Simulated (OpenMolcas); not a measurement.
# Dy³⁺ with 6 ligands (bromide): CASSCF levels and susceptibility

Aim: the ligand-field states of Dy³⁺ in this surrounding, its lowest levels with spin-orbit coupling and its magnetic susceptibility.

Method: state-averaged CASSCF, spin-orbit coupling by RASSI with atomic mean-field integrals. Code: OpenMolcas 26.06.

### 1 The system

```
Species                           : Dy³⁺ (dysprosium, Z = 66, 63 electrons)
Basis                             : ANO-RCC-VDZP [7s6p4d2f1g], 230 functions with the ligands
Scalar Hamiltonian                : DKH2, point nucleus
Inactive shells                   : 1s 2s 2p 3s 3p 3d 4s 4p 4d 5s 5p of the metal, and all ligand shells
Active space                      : 9 electrons in 7 orbitals (4f)
Some configurations of this space : 4f9
Orbitals                          : optimised for the highest spin of each parity, averaged over all roots
```

The outer shells:

4f9
```
4f [↑↓][↑↓][↑ ][↑ ][↑ ][↑ ][↑ ]
```

Dy³⁺ is taken with 6 ligands (bromide) in octahedron coordination (Oh) at 2.93 Å. A charge of +0.5 e stands 2.4 Å behind each ligand. Ligand basis ANO-RCC-VDZP. The distances are assumed, not relaxed.

```xyz
7

Dy    0.0000    0.0000    0.0000
Br    2.9300    0.0000    0.0000
Br    0.0000    2.9300    0.0000
Br   -2.9300    0.0000    0.0000
Br    0.0000   -2.9300    0.0000
Br    0.0000    0.0000    2.9300
Br    0.0000    0.0000   -2.9300
```

Each step is its own input file, run in one work folder so that later steps find the files of earlier ones. Labels, J, g values, rates, χT and fits are worked out afterwards by a script from the matrices that RASSI stores. The input lists half of the charges; inversion (Group=XYZ) makes the rest.

### 2 GATEWAY and SEWARD: basis and integrals

Contents of a.inp:

```
&GATEWAY
Coord
7

Dy 0.0 0.0 0.0
Br 2.930000 0.000000 0.000000
Br 0.000000 2.930000 0.000000
Br -2.930000 0.000000 0.000000
Br 0.000000 -2.930000 0.000000
Br 0.000000 0.000000 2.930000
Br 0.000000 0.000000 -2.930000
Basis=Dy.ANO-RCC-VDZP,Br.ANO-RCC-VDZP
Group=XYZ
NoMove
AngMom=0.0 0.0 0.0
AMFI
RICD
XField
3 Angstrom 0
5.330000 0.000000 0.000000 0.500000
0.000000 5.330000 0.000000 0.500000
0.000000 0.000000 5.330000 0.500000
&SEWARD
```

Launch:

```
> OMP_NUM_THREADS=1 MOLCAS_MEM=2457 MOLCAS_PROJECT=a pymolcas a.inp > a.log
```

The log of the run:

```text
Basis set label: DY.ANO-RCC...7S6P4D2F1G.

      Electronic valence basis set:
      ------------------
      Associated Effective Charge  66.000000 au
      Associated Actual Charge     66.000000 au
      Nuclear Model: Point charge

      Shell  nPrim  nBasis  Cartesian Spherical Contaminant
         s      25       7        X
         p      22       6        X
         d      15       4                 X
         f      11       2                 X
         g       4       1                 X
                  Relativistic Douglas-Kroll-Hess integrals:
                    - DKH order of Hamiltonian: 2
                    - DKH order of Properties : 0
                  Atomic mean-field integrals
```

### 3 CASSCF: sextets of odd parity, 21 roots

Contents of a.inp:

```
&RASSCF
FileOrb=start.orb
Symmetry=2
Spin=6
nActEl=9 0 0
Inactive=69 66
Ras2=0 7
CIRoot=21 21 1
SDav=21
CIMx=300
Iter=150 100
PrWF=0.3
OrbListing=Nothing
MaxOrb=0
LevShft=1.0
>>> COPY $Project.JobIph JOB001
```

start.orb holds start orbitals that the driver prepared beforehand, or those of the step before.

The log of the run, cut to the lines that bear on the results:

```text
[...]
      Number of active orbitals                  7
[...]
      Spin quantum number                      2.5
[...]
      Active orbitals                            0   7
[...]
      Number of CSFs                            21
      Number of root(s) required                21
[...]
      Convergence after 19 iterations
[...]
      Natural orbitals and occupation numbers for root  1
      sym 2:   1.629130   1.318383   1.052487   1.318383   1.052487   1.629130   1.000000
      Natural orbitals and occupation numbers for root  2
      sym 2:   1.630794   1.314734   1.000000   1.314734   1.054472   1.630794   1.054472
      Natural orbitals and occupation numbers for root  3
      sym 2:   1.052484   1.318389   1.629127   1.000000   1.629127   1.318389   1.052484
::    RASSCF root number  1 Total energy: -27773.75699136
::    RASSCF root number  2 Total energy: -27773.75699136
::    RASSCF root number  3 Total energy: -27773.75699136
[...]
::    RASSCF root number 18 Total energy: -27773.72237521
::    RASSCF root number 19 Total energy: -27773.59863147
::    RASSCF root number 20 Total energy: -27773.59863147
::    RASSCF root number 21 Total energy: -27773.59863147
```

### 4 CASSCF: quartets of odd parity, 162 roots

Contents of a.inp:

```
&RASSCF
FileOrb=start.orb
Symmetry=2
Spin=4
nActEl=9 0 0
Inactive=69 66
Ras2=0 7
CIRoot=162 162 1
SDav=224
CIMx=300
Iter=150 100
PrWF=0.3
OrbListing=Nothing
MaxOrb=0
CIOnly
LevShft=1.0
>>> COPY $Project.JobIph JOB002
```

The log of the run, cut to the lines that bear on the results:

```text
[...]
      Number of active orbitals                  7
[...]
      Spin quantum number                      1.5
[...]
      Active orbitals                            0   7
[...]
      Number of CSFs                           224
      Number of root(s) required               162
[...]
      Natural orbitals and occupation numbers for root  1
      sym 2:   1.361567   1.472461   1.139842   1.104986   1.237423   1.351269   1.332452
      Natural orbitals and occupation numbers for root  2
      sym 2:   1.100314   1.472461   1.361496   1.219892   1.348170   1.342212   1.155454
      Natural orbitals and occupation numbers for root  3
      sym 2:   1.368182   1.468920   1.169093   1.020137   1.168896   1.436736   1.368036
::    RASSCF root number  1 Total energy: -27773.64433315
::    RASSCF root number  2 Total energy: -27773.64433315
::    RASSCF root number  3 Total energy: -27773.64431047
[...]
::    RASSCF root number 27 Total energy: -27773.64219039
::    RASSCF root number 28 Total energy: -27773.64217309
::    RASSCF root number 29 Total energy: -27773.64217309
::    RASSCF root number 30 Total energy: -27773.64217309
```

CIOnly: the orbitals of an earlier block are kept, and only the CI is solved.

### 5 CASSCF: doublets of odd parity, 162 roots

Contents of a.inp:

```
&RASSCF
FileOrb=start.orb
Symmetry=2
Spin=2
nActEl=9 0 0
Inactive=69 66
Ras2=0 7
CIRoot=162 162 1
SDav=490
CIMx=300
Iter=150 100
PrWF=0.3
OrbListing=Nothing
MaxOrb=0
CIOnly
LevShft=1.0
>>> COPY $Project.JobIph JOB003
```

Launch:

```
> OMP_NUM_THREADS=1 MOLCAS_MEM=2457 MOLCAS_PROJECT=a pymolcas a.inp > a.log
```

The log of the run, cut to the lines that bear on the results:

```text
[...]
      Number of active orbitals                  7
[...]
      Spin quantum number                      0.5
[...]
      Active orbitals                            0   7
[...]
      Number of CSFs                           490
      Number of root(s) required               162
[...]
      Natural orbitals and occupation numbers for root  1
      sym 2:   1.040257   1.326550   1.480751   1.132213   1.389448   1.429614   1.201167
      Natural orbitals and occupation numbers for root  2
      sym 2:   1.049155   1.326550   1.475863   1.113827   1.383157   1.439979   1.211468
      Natural orbitals and occupation numbers for root  3
      sym 2:   1.113370   1.395693   1.361914   1.042266   1.480765   1.366829   1.239162
::    RASSCF root number  1 Total energy: -27773.58802511
::    RASSCF root number  2 Total energy: -27773.58802511
::    RASSCF root number  3 Total energy: -27773.58800898
[...]
::    RASSCF root number 27 Total energy: -27773.57996000
::    RASSCF root number 28 Total energy: -27773.57994355
::    RASSCF root number 29 Total energy: -27773.57994355
::    RASSCF root number 30 Total energy: -27773.57984759
```

CIOnly: the orbitals of an earlier block are kept, and only the CI is solved.

### 6 RASSI: spin-orbit coupling between the states

Contents of a.inp:

```
&RASSI
NrOfJobIphs=3 21 108 41
1 2 3 4 5 6 7 8 9 10 11 12 13 14 15 16 17 18 19 20 21
1 2 3 4 5 6 7 8 9 10 11 12 13 14 15 16 17 18 19 20 21 22 23 24 25 26 27
28 29 30 31 32 33 34 35 36 37 38 39 40 41 42 43 44 45 46 47 48 49 50 51
52 53 54 55 56 57 58 59 60 61 62 63 64 65 66 67 68 69 70 71 72 73 74 75
76 77 78 79 80 81 82 83 84 85 86 87 88 89 90 91 92 93 94 95 96 97 98 99
100 101 102 103 104 105 106 107 108
1 2 3 4 5 6 7 8 9 10 11 12 13 14 15 16 17 18 19 20 21 22 23 24 25 26 27
28 29 30 31 32 33 34 35 36 37 38 39 40 41
IphNames
JOB001
JOB002
JOB003
EJob
SpinOrbit
DIPRint=1.0
SOCoupling=1000.0
Subsets=2
Property=9
'ANGMOM' 1 'ANGMOM' 2 'ANGMOM' 3 'MLTPL  1' 1 'MLTPL  1' 2 'MLTPL  1' 3
'AMFI' 1 'AMFI' 2 'AMFI' 3
SOProperty=3
'ANGMOM' 1 'ANGMOM' 2 'ANGMOM' 3
```

Launch:

```
> OMP_NUM_THREADS=1 MOLCAS_MEM=2457 MOLCAS_PROJECT=a pymolcas a.inp > a.log
```

The log of the run, cut to the lines that bear on the results:

```text
SPIN-FREE ENERGIES:
  (Shifted by EMIN (a.u.) =     -27773.7569913579)
 SF State       Relative EMIN(au)   Rel lowest level(eV)    D:o, cm**(-1)
     1             0.0000000000        0.0000000000              0.0000
     2             0.0000000000        0.0000000000              0.0000
     3             0.0000000000        0.0000000000              0.0000
     4             0.0004260436        0.0115932368             93.5058
     5             0.0004260436        0.0115932368             93.5058
     6             0.0004260436        0.0115932368             93.5058
     7             0.0006660526        0.0181242151            146.1817
     8             0.0006660526        0.0181242151            146.1817
     9             0.0007986174        0.0217314869            175.2763
    10             0.0007986174        0.0217314869            175.2763
[...]
Eigenvalues of complex Hamiltonian:
   -----------------------------------
  (Shifted by EMIN (a.u.) =     -27773.7569913579)
 SO State       Relative EMIN(au)   Rel lowest level(eV)    D:o, cm**(-1)
     1            -0.0289348808        0.0000000000              0.0000
     2            -0.0289348808        0.0000000000              0.0000
     3            -0.0288860037        0.0013300142             10.7273
     4            -0.0288860037        0.0013300142             10.7273
     5            -0.0288860035        0.0013300175             10.7273
     6            -0.0288860035        0.0013300175             10.7273
     7            -0.0287120750        0.0060628532             48.9002
     8            -0.0287120750        0.0060628532             48.9002
     9            -0.0284869802        0.0121879969             98.3028
    10            -0.0284869802        0.0121879969             98.3028
    11            -0.0284869801        0.0121879975             98.3028
[...]
```

Time for these steps: 2.9 min (1 thread of Arm Neoverse V2, shared host).

Spin-free states, with their symmetry labels:

| state | degeneracy | E (cm-1) | free-ion L (%) |
| --- | --- | --- | --- |
| 6T1 | 3 | 0 | H (100) |
| 6T2 | 3 | 94 | H (100) |
| 6E | 2 | 146 | H (100) |
| 6T1 | 3 | 175 | H (100) |
| 6T1 | 3 | 7482 | F (100) |
| 6T2 | 3 | 7550 | F (100) |
| 6A2 | 1 | 7597 | F (100) |
| 4E | 2 | 24726 | I (100) |
| 4T2 | 3 | 24731 | I (100) |
| 4A2 | 1 | 24745 | I (99) |
| 4T2 | 3 | 24789 | I (95) |
| 4T1 | 3 | 24805 | I (94) |
| 4A1 | 1 | 24831 | I (99) |
| 4T1 | 3 | 25021 | F (94) |
| 4T2 | 3 | 25071 | F (90) |
| 4T1 | 3 | 25098 | M (98) |
| 4T2 | 3 | 25100 | M (92) |
| 4A2 | 1 | 25178 | F (83) |
| 4A1 | 1 | 25196 | M (99) |
| 4T1 | 3 | 25200 | M (100) |
| 4E | 2 | 25202 | M (100) |
| 4T1 | 3 | 25239 | M (99) |
| 4T2 | 3 | 25244 | M (98) |
| 4A2 | 1 | 25259 | M (84) |

With spin-orbit coupling:

```
E (cm-1)  Degeneracy  Label  2S+1     J  abs mJ (%)               g
     0.0           2     Γ6     6  7.52    1/2 (52)  6.63 6.63 6.63
    10.7           4     Γ8     6  7.52    3/2 (32)                
    48.9           2     Γ7     6  7.52   13/2 (40)  7.52 7.52 7.52
    98.3           4     Γ8     6  7.52    7/2 (39)                
   119.9           4     Γ8     6  7.52   11/2 (39)                
    3577           2     Γ7     6  6.52    3/2 (40)  5.51 5.51 5.51
    3579           4     Γ8     6  6.52    1/2 (41)                
    3609           2     Γ7     6  6.52   11/2 (45)  4.66 4.66 4.66
    3611           4     Γ8     6  6.52    7/2 (33)                
    3619           2     Γ6     6  6.52    9/2 (69)  6.36 6.36 6.36
    6135           2     Γ7     6  5.52    3/2 (46)  4.41 4.41 4.41
    6137           2     Γ6     6  5.52    7/2 (73)  4.38 4.38 4.38
    6140           4     Γ8     6  5.52    5/2 (38)                
    6156           4     Γ8     6  5.52    1/2 (36)                
    8091           4     Γ8     6  4.52    5/2 (50)                
    8102           4     Γ8     6  4.52    3/2 (50)                
    8132           2     Γ6     6  4.52    1/2 (58)  3.97 3.97 3.97
    9639           4     Γ8     6  3.52    3/2 (37)                
    9648           2     Γ7     6  3.52    5/2 (75)  2.37 2.37 2.37
    9674           2     Γ6     6  3.54    1/2 (58)  2.01 2.01 2.01
    9882           4     Γ8     6  5.51    1/2 (43)                
    9892           2     Γ7     6  5.51    3/2 (46)  5.31 5.31 5.31
    9933           4     Γ8     6  5.51    9/2 (40)                
    9945           2     Γ6     6  5.49    7/2 (73)  5.28 5.28 5.28
```

The table of states holds 24 of 68 computed; the rest, higher up, is left out. Principal g values are given for doublets only; a zero marks a field direction without first-order Zeeman splitting.

Powder χT (cm³ K/mol): 6.60 at 2 K, 9.76 at 5 K, 11.87 at 10 K, 12.84 at 20 K, 13.55 at 50 K, 13.87 at 100 K, 13.96 at 150 K, 13.99 at 200 K, 14.01 at 250 K, 14.02 at 300 K.

The orbitals of the open shell are 100 to 100 % metal; the Mulliken charge of the metal is +1.89 e.

Stevens parameters of the J = 15/2 multiplet, 120 cm⁻¹ wide (cm⁻¹): B40 = -3.457e-03, B44 = -1.729e-02, B60 = 4.558e-06, B64 = -9.575e-05.

### 7 Summary of results

| quantity | value |
| --- | --- |
| method | CASSCF |
| spin-free ground state | 6T1, 3-fold in its orbital part |
| first state of the same spin within the active space | 6T2 at 93.5 cm⁻¹ |
| lowest level | 2-fold Γ6, g = 6.63, 6.63, 6.63 |
| next level | 10.7 cm⁻¹ |
| χT at 300 K | 14.02 cm³ K/mol |
| effective moment at 300 K | 10.59 μB |

**Reading.** The spin-free ground state (6T1) comes to 100 % from free-ion H terms and keeps the highest spin of the shell. The quartets, doublets rest on orbitals optimised for another spin in at least one step, which raises them against the optimised states. Not all states of the active space went into the spin-orbit step. High states of lower spin are left out of the spin-orbit mixing, and CASSCF puts spin-flip levels too high. Spin-orbit splittings of 6p shells come out too small at this level. 
